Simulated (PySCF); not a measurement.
# C4H6F4N2Zr: NMR shieldings

Wanted: NMR shieldings for C4H6F4N2Zr (`CC#[N]->[Zr]([F])([F])([F])([F])<-[N]#CC`).

Programs: PySCF 2.14.0, with routines of our own; each step states its level. All values are computed. Atoms count from 0.

### 1 The starting structure

17 atoms, charge 0, multiplicity 1; geometry from: GFN2-xTB.

### 2 Relaxing the molecule at PBE0-D3(BJ)/def2-SVP

The job: settings as JSON, then the geometry in Å.

```
{"job": {"xc": "PBE0", "basis": "def2-SVP", "d3": "d3bj", "grid": 1, "maxiter": 30, "shake": 0.03, "kind": "geom"}, "charge": 0, "multiplicity": 1}
Zr    -0.298310    -0.062280    -0.373270
N     -0.183640    -0.489710     1.903880
C     -1.293340    -0.198550     2.210930
C     -2.446620     0.183140     2.645290
H     -3.185770     0.209560     1.731470
H     -2.525100     1.171040     3.125360
H     -2.918650    -0.571170     3.346720
F     -0.201090     0.494440    -2.229040
N      1.883760     0.699820    -0.105630
C      2.264940     0.279520    -1.143220
C      2.733480    -0.228270    -2.389010
H      1.921670    -0.324300    -3.069080
H      3.128970    -1.167280    -2.282220
H      3.436840     0.475020    -2.827650
F     -2.166980    -0.607110    -0.311050
F     -0.656220     1.774270     0.350840
F      0.477520    -1.638730    -0.524090
```

Run with:

```
OMP_NUM_THREADS=1 python heavy_run.py task.json out
```

One launch serves the whole session: the jobs run in the order shown.

Standard output:

```text
step   0  E = -711.02805628  max force = 0.194495
step   1  E = -711.08293094  max force = 0.054332
step   2  E = -711.09081422  max force = 0.012009
step   3  E = -711.09232957  max force = 0.015711
step   4  E = -711.09491953  max force = 0.013629
step   5  E = -711.09607095  max force = 0.005551
step   6  E = -711.09713312  max force = 0.003614
step   7  E = -711.09823528  max force = 0.005704
step   8  E = -711.09891271  max force = 0.005985
step   9  E = -711.10044986  max force = 0.008709
step  10  E = -711.10284728  max force = 0.019522
step  11  E = -711.10561574  max force = 0.023944
step  12  E = -711.10532320  max force = 0.033073
step  13  E = -711.10719518  max force = 0.014913
step  14  E = -711.10738160  max force = 0.002169
step  15  E = -711.10764079  max force = 0.001820
step  16  E = -711.10774322  max force = 0.002020
step  17  E = -711.10786645  max force = 0.001513
step  18  E = -711.10808220  max force = 0.001671
step  19  E = -711.10817408  max force = 0.001777
step  20  E = -711.10829280  max force = 0.001324
step  21  E = -711.10834128  max force = 0.001518
step  22  E = -711.10836073  max force = 0.000803
step  23  E = -711.10836662  max force = 0.000739
step  24  E = -711.10836930  max force = 0.001309
step  25  E = -711.10837747  max force = 0.000744
step  26  E = -711.10838460  max force = 0.000709
step  27  E = -711.10838489  max force = 0.000737
step  28  E = -711.10838360  max force = 0.000739
step  29  E = -711.10838281  max force = 0.000752
step  30  E = -711.10838242  max force = 0.000758
optimisation not converged
```

It took 16 min on 1 thread of Arm Neoverse V1, shared host; peak memory 0.95 GiB.

Step by step: (the energy doesn't fall at every step)

```csv
step,energy from step 0 (eV),largest force component (eV/Å)
0,0.0000,10.0013
1,-1.4932,2.7939
2,-1.7077,0.6175
3,-1.7490,0.8079
4,-1.8194,0.7008
5,-1.8508,0.2854
6,-1.8797,0.1858
7,-1.9097,0.2933
8,-1.9281,0.3078
9,-1.9699,0.4478
10,-2.0352,1.0039
11,-2.1105,1.2313
12,-2.1025,1.7007
13,-2.1535,0.7669
14,-2.1586,0.1115
15,-2.1656,0.0936
16,-2.1684,0.1039
17,-2.1717,0.0778
18,-2.1776,0.0859
19,-2.1801,0.0914
20,-2.1833,0.0681
21,-2.1847,0.0781
22,-2.1852,0.0413
23,-2.1854,0.0380
24,-2.1854,0.0673
25,-2.1857,0.0383
26,-2.1858,0.0365
27,-2.1859,0.0379
28,-2.1858,0.0380
29,-2.1858,0.0387
30,-2.1858,0.0390
```

Close pairs (by a distance rule), those that changed most:

```csv
bond,before (Å),after (Å),change (Å)
Zr0–C9,2.698,3.606,+0.908
Zr0–C2,2.772,3.611,+0.838
Zr0–F16,1.763,1.937,+0.174
C2–C3,1.290,1.448,+0.157
Zr0–N1,2.320,2.470,+0.150
Zr0–N8,2.327,2.466,+0.139
C3–H4,1.176,1.100,-0.076
C10–H12,1.024,1.099,+0.075
```

The end geometry stands in the next job.

The optimisation stopped before it met its thresholds, so this geometry is not quite a stationary point, and what follows inherits that.

```csv
at the end point,value
"rotational constants (GHz, main isotopes)","0.936, 0.484, 0.381"
dipole moment (D),9.17
```

### 3 NMR shieldings: PBE0/pcSseg-1 Zr:us-x2c-TZVPall-2c, spin–orbit

The job: settings as JSON, then the geometry in Å.

```
{"job": {"kind": "hnmr", "xc": "PBE0", "basis": {"default": "pcSseg-1", "Zr": "us-x2c-TZVPall-2c"}, "rel": "so"}, "charge": 0, "multiplicity": 1}
Zr    -1.121897     0.018560    -1.387214
N     -1.616893     0.022462     1.032668
C     -2.020849     0.097294     2.108807
C     -2.544565     0.194670     3.454842
H     -3.627602     0.005557     3.441705
H     -2.361301     1.201561     3.855691
H     -2.058876    -0.548095     4.103187
F     -0.801193     0.017515    -3.276816
N      1.343276    -0.035183    -1.352367
C      2.479629    -0.112216    -1.523272
C      3.904825    -0.213327    -1.753353
H      4.127687     0.050364    -2.797073
H      4.241460    -1.242164    -1.562798
H      4.443438     0.474236    -1.086230
F     -3.037711     0.050257    -1.454935
F     -0.660716     1.825051    -0.860861
F     -0.717254    -1.807132    -0.881749
```

With the program's defaults for keys left out, this is: PBE0/pcSseg-1 Zr:us-x2c-TZVPall-2c GIAO NMR shielding, X2C with spin-orbit coupling, screened-nuclear two-electron part, Gaussian nuclei, gas phase.

Standard output:

```text
spin-free SCF
coarse grid: 75200 points
cycle   1  E = -4262.7458219927  dE =  4.659e-01  |g| = 1.406e+00  |ddm| = 2.797e+01
cycle   2  E = -4261.3940057906  dE =  1.352e+00  |g| = 3.223e+00  |ddm| = 2.347e+00
cycle   3  E = -4263.0950643699  dE = -1.701e+00  |g| = 1.984e-01  |ddm| = 1.620e+00
cycle   4  E = -4263.0995445409  dE = -4.480e-03  |g| = 1.221e-01  |ddm| = 2.253e-01
cycle   5  E = -4263.1007469822  dE = -1.202e-03  |g| = 7.995e-02  |ddm| = 9.160e-02
cycle   6  E = -4263.1020233414  dE = -1.276e-03  |g| = 1.089e-02  |ddm| = 4.414e-02
cycle   7  E = -4263.1020465312  dE = -2.319e-05  |g| = 2.544e-03  |ddm| = 8.534e-03
cycle   8  E = -4263.1020473654  dE = -8.342e-07  |g| = 1.391e-03  |ddm| = 1.917e-03
final grid: 159872 points
cycle   9  E = -4263.1010132411  dE = -1.579e-07  |g| = 2.611e-03  |ddm| = 2.564e-03
cycle  10  E = -4263.1010108558  dE =  2.385e-06  |g| = 4.610e-03  |ddm| = 3.332e-03
cycle  11  E = -4263.1010142006  dE = -3.345e-06  |g| = 4.017e-04  |ddm| = 2.225e-03
cycle  12  E = -4263.1010142020  dE = -1.432e-09  |g| = 3.976e-04  |ddm| = 4.015e-04
cycle  13  E = -4263.1010142339  dE = -3.186e-08  |g| = 3.320e-05  |ddm| = 2.110e-04
cycle  14  E = -4263.1010142341  dE = -2.192e-10  |g| = 4.566e-06  |ddm| = 2.220e-05
converged SCF energy = -4263.1010142341
two-component SCF
cycle   1  E = -4262.9414319362  dE = -4.263e+03  |FDS-SDF| = 1.742e+01
cycle   2  E = -4263.2913612398  dE = -3.499e-01  |FDS-SDF| = 1.497e-01
cycle   3  E = -4263.2915013647  dE = -1.401e-04  |FDS-SDF| = 3.879e-03
cycle   4  E = -4263.2915027090  dE = -1.344e-06  |FDS-SDF| = 1.900e-03
cycle   5  E = -4263.2915028746  dE = -1.656e-07  |FDS-SDF| = 6.629e-04
cycle   6  E = -4263.2915029300  dE = -5.540e-08  |FDS-SDF| = 3.872e-04
cycle   7  E = -4263.2915029573  dE = -2.727e-08  |FDS-SDF| = 8.501e-05
converged, E = -4263.2915029573

Field gradients (au) and densities at the nuclei (bohr^-3)
atom        Vxx        Vyy        Vzz        centre      nuclear mean
  0 Zr     0.3600     0.7212    -1.0812      67655.905      67511.935
  1 N      0.3459     0.3579    -0.7039        186.653        186.653
  2 C      0.1964     0.2254    -0.4218        114.927        114.927
  3 C     -0.1050    -0.1086     0.2137        114.374        114.374
  4 H     -0.1362    -0.1493     0.2855          0.369          0.369
  5 H     -0.1367    -0.1498     0.2865          0.370          0.370
  6 H     -0.1368    -0.1502     0.2870          0.370          0.370
  7 F     -0.1277    -0.1528     0.2806        407.158        407.157
  8 N      0.3459     0.3590    -0.7050        186.655        186.655
  9 C      0.1939     0.2276    -0.4216        114.928        114.927
 10 C     -0.1045    -0.1083     0.2128        114.374        114.374
 11 H     -0.1363    -0.1495     0.2858          0.369          0.369
 12 H     -0.1367    -0.1498     0.2864          0.370          0.370
 13 H     -0.1368    -0.1502     0.2870          0.370          0.370
 14 F     -0.1321    -0.1490     0.2811        407.157        407.156
 15 F     -0.1721    -0.2058     0.3779        407.145        407.144
 16 F     -0.1756    -0.2052     0.3807        407.146        407.145
without picture change
  0 Zr                          -1.1207                    117508.957

Core orbital energies (eV)
atom   shell        mean    spread
  0 Zr 1s       -17873.573   0.000
  0 Zr 2s        -2494.905   0.000
  0 Zr 3s         -416.752   0.000
  0 Zr 4s          -57.901   0.000
  0 Zr 2p1/2     -2281.640   0.000
  0 Zr 2p3/2     -2195.946   0.008
  0 Zr 3p1/2      -337.028   0.000
  0 Zr 3p3/2      -323.180   0.019
  0 Zr 4p1/2       -35.946   0.000
  0 Zr 4p3/2       -34.189   0.010
  0 Zr 3d3/2      -182.712   0.019
  0 Zr 3d5/2      -180.245   0.024

vertical triplet (scalar unrestricted SCF): 7.629 eV

Shielding tensors (ppm)
atom      isotropic    diamagn.    paramagn.     s11        s22        s33       span
  0 Zr     2296.04     3537.48    -1241.43    2125.22    2225.18    2537.73     412.52
  1 N         0.31      339.23     -338.92    -160.92    -157.35     319.20     480.11
  2 C        63.16      271.40     -208.23     -47.63     -44.78     281.90     329.53
  3 C       183.45      249.85      -66.40     175.31     175.44     199.60      24.30
  4 H        29.12       24.35        4.77      24.29      27.10      35.97      11.67
  5 H        29.22       27.32        1.90      24.42      27.23      36.02      11.60
  6 H        29.29       27.86        1.43      24.50      27.22      36.14      11.64
  7 F         7.27      476.02     -468.76    -202.92    -144.01     368.73     571.65
  8 N         0.19      339.20     -339.01    -161.61    -157.11     319.30     480.91
  9 C        63.25      271.42     -208.17     -47.68     -44.25     281.68     329.36
 10 C       183.50      249.91      -66.41     175.40     175.52     199.57      24.17
 11 H        29.13       24.42        4.70      24.30      27.11      35.97      11.68
 12 H        29.22       27.17        2.05      24.41      27.22      36.02      11.61
 13 H        29.29       28.00        1.29      24.50      27.24      36.14      11.64
 14 F         7.50      476.01     -468.51    -200.52    -144.38     367.40     567.91
 15 F        30.19      476.08     -445.89    -126.23    -115.52     332.33     458.55
 16 F        29.57      476.03     -446.46    -125.06    -117.91     331.69     456.74
```

It took 12 min on 1 thread of Arm Neoverse V1, shared host; peak memory 2.1 GiB.

Key values:

| quantity | value |
| --- | --- |
| energy from spin-orbit coupling | -0.1905 Eh |

### 4 NMR shieldings: PBE0/pcSseg-1 Zr:us-x2c-TZVPall-2c, spin-free

The job, as its differences from that of step 3:

```diff
@@ -1,2 +1,2 @@
-{"job": {"kind": "hnmr", "xc": "PBE0", "basis": {"default": "pcSseg-1", "Zr": "us-x2c-TZVPall-2c"}, "rel": "so"}, "charge": 0, "multiplicity": 1}
+{"job": {"kind": "hnmr", "xc": "PBE0", "basis": {"default": "pcSseg-1", "Zr": "us-x2c-TZVPall-2c"}, "rel": "sf"}, "charge": 0, "multiplicity": 1}
 Zr    -1.121897     0.018560    -1.387214
```

Level: PBE0/pcSseg-1 Zr:us-x2c-TZVPall-2c GIAO NMR shielding, spin-free X2C, Gaussian nuclei, gas phase.

Standard output:

```text
spin-free SCF
coarse grid: 75200 points
cycle   1  E = -4262.7458219927  dE =  4.659e-01  |g| = 1.406e+00  |ddm| = 2.797e+01
cycle   2  E = -4261.3940057906  dE =  1.352e+00  |g| = 3.223e+00  |ddm| = 2.347e+00
cycle   3  E = -4263.0950643699  dE = -1.701e+00  |g| = 1.984e-01  |ddm| = 1.620e+00
cycle   4  E = -4263.0995445409  dE = -4.480e-03  |g| = 1.221e-01  |ddm| = 2.253e-01
cycle   5  E = -4263.1007469822  dE = -1.202e-03  |g| = 7.995e-02  |ddm| = 9.160e-02
cycle   6  E = -4263.1020233414  dE = -1.276e-03  |g| = 1.089e-02  |ddm| = 4.414e-02
cycle   7  E = -4263.1020465312  dE = -2.319e-05  |g| = 2.544e-03  |ddm| = 8.534e-03
cycle   8  E = -4263.1020473654  dE = -8.342e-07  |g| = 1.391e-03  |ddm| = 1.917e-03
final grid: 159872 points
cycle   9  E = -4263.1010132411  dE = -1.579e-07  |g| = 2.611e-03  |ddm| = 2.564e-03
cycle  10  E = -4263.1010108558  dE =  2.385e-06  |g| = 4.610e-03  |ddm| = 3.332e-03
cycle  11  E = -4263.1010142006  dE = -3.345e-06  |g| = 4.017e-04  |ddm| = 2.225e-03
cycle  12  E = -4263.1010142020  dE = -1.432e-09  |g| = 3.976e-04  |ddm| = 4.015e-04
cycle  13  E = -4263.1010142339  dE = -3.186e-08  |g| = 3.320e-05  |ddm| = 2.110e-04
cycle  14  E = -4263.1010142341  dE = -2.192e-10  |g| = 4.566e-06  |ddm| = 2.220e-05
converged SCF energy = -4263.1010142341
check of the scalar solution
cycle   1  E = -4263.1010142341  dE = -4.263e+03  |FDS-SDF| = 1.438e+00
cycle   2  E = -4263.1011835458  dE = -1.693e-04  |FDS-SDF| = 8.727e-04
cycle   3  E = -4263.1011835460  dE = -2.183e-10  |FDS-SDF| = 2.531e-05
converged, E = -4263.1011835460

Field gradients (au) and densities at the nuclei (bohr^-3)
atom        Vxx        Vyy        Vzz        centre      nuclear mean
  0 Zr     0.3599     0.7207    -1.0806      67640.090      67496.120
  1 N      0.3459     0.3579    -0.7038        186.653        186.653
  2 C      0.1964     0.2254    -0.4219        114.927        114.927
  3 C     -0.1050    -0.1086     0.2137        114.374        114.374
  4 H     -0.1362    -0.1493     0.2855          0.369          0.369
  5 H     -0.1367    -0.1498     0.2865          0.370          0.370
  6 H     -0.1368    -0.1502     0.2870          0.370          0.370
  7 F     -0.1275    -0.1526     0.2801        407.158        407.157
  8 N      0.3459     0.3590    -0.7049        186.655        186.655
  9 C      0.1940     0.2277    -0.4216        114.928        114.927
 10 C     -0.1045    -0.1083     0.2129        114.374        114.374
 11 H     -0.1363    -0.1495     0.2858          0.369          0.369
 12 H     -0.1367    -0.1498     0.2864          0.370          0.370
 13 H     -0.1368    -0.1502     0.2870          0.370          0.370
 14 F     -0.1319    -0.1488     0.2807        407.157        407.156
 15 F     -0.1718    -0.2056     0.3774        407.145        407.144
 16 F     -0.1753    -0.2049     0.3802        407.146        407.145
without picture change
  0 Zr                          -1.1207                    117510.787

Core orbital energies (eV)
atom   shell        mean    spread
  0 Zr 1s       -17874.019   0.000
  0 Zr 2s        -2494.991   0.000
  0 Zr 3s         -416.770   0.000
  0 Zr 4s          -57.905   0.000
  0 Zr 2p        -2223.884   0.012
  0 Zr 3p         -327.695   0.030
  0 Zr 4p          -34.760   0.014
  0 Zr 3d         -181.238   0.027

Shielding tensors (ppm)
atom      isotropic    diamagn.    paramagn.     s11        s22        s33       span
  0 Zr     1909.97     3754.92    -1844.95    1742.35    1841.08    2146.48     404.13
  1 N         0.68      338.92     -338.24    -160.87    -155.78     318.68     479.56
  2 C        63.08      271.32     -208.24     -47.54     -44.91     281.71     329.25
  3 C       182.91      249.40      -66.49     174.78     174.92     199.04      24.26
  4 H        29.10       24.34        4.75      24.26      27.07      35.97      11.71
  5 H        29.20       27.32        1.88      24.39      27.19      36.02      11.63
  6 H        29.27       27.85        1.41      24.47      27.19      36.14      11.67
  7 F         7.30      476.10     -468.80    -202.50    -142.57     366.97     569.47
  8 N         0.56      338.88     -338.32    -161.65    -155.46     318.77     480.42
  9 C        63.17      271.35     -208.18     -47.58     -44.40     281.48     329.06
 10 C       182.96      249.47      -66.51     174.88     175.00     199.00      24.13
 11 H        29.10       24.42        4.69      24.27      27.07      35.98      11.71
 12 H        29.20       27.16        2.03      24.38      27.19      36.02      11.65
 13 H        29.27       28.00        1.27      24.47      27.21      36.13      11.67
 14 F         7.54      476.08     -468.54    -200.10    -142.92     365.63     565.73
 15 F        29.96      476.20     -446.24    -125.76    -114.66     330.31     456.07
 16 F        29.33      476.15     -446.82    -124.67    -117.03     329.68     454.35
```

Wall time 3.4 min (1 thread of Arm Neoverse V1, shared host); peak memory 1.6 GiB.

### 5 Shieldings side by side

| run | Zr0 | C10 | C3 | N8 | N1 | F16 | F15 | time |
| --- | --- | --- | --- | --- | --- | --- | --- | --- |
| step 3, PBE0/pcSseg-1 Zr:us-x2c-TZVPall-2c, spin–orbit | 2296.0 | 183.5 | 183.4 | 0.2 | 0.3 | 29.6 | 30.2 | 12 min |
| step 4, PBE0/pcSseg-1 Zr:us-x2c-TZVPall-2c, spin-free | 1910.0 | 183.0 | 182.9 | 0.6 | 0.7 | 29.3 | 30.0 | 3.4 min |

### 6 Results

| quantity | value |
| --- | --- |
| rotational constants (main isotopes) | 0.94, 0.48, 0.38 GHz |
| energy from spin-orbit coupling (step 3, PBE0/pcSseg-1 Zr:us-x2c-TZVPall-2c, spin–orbit) | -0.1905 Eh |
| shieldings (step 3, PBE0/pcSseg-1 Zr:us-x2c-TZVPall-2c, spin–orbit) | Zr0 2296.0, N1 0.3, C2 63.2, C3 183.4, F7 7.3, N8 0.2, C9 63.2, C10 183.5, F14 7.5, F15 30.2, F16 29.6 ppm |
| shieldings (step 4, PBE0/pcSseg-1 Zr:us-x2c-TZVPall-2c, spin-free) | Zr0 1910.0, N1 0.7, C2 63.1, C3 182.9, F7 7.3, N8 0.6, C9 63.2, C10 183.0, F14 7.5, F15 30.0, F16 29.3 ppm |

In words: The start was shaken at random, so part of the energy gained undoes that. Relaxing lowered the energy by 2.186 eV in 30 steps; the close pair that moved most is Zr0–C9, from 2.698 to 3.606 Å. No frequency check was run at this level, so the end point may be a saddle. A contracted two-component basis is stiff near heavy nuclei, so the absolute shieldings of the heavy atoms from it are rough. Zr0 moves most between the runs, by 386 ppm; the labels say what changes from run to run.
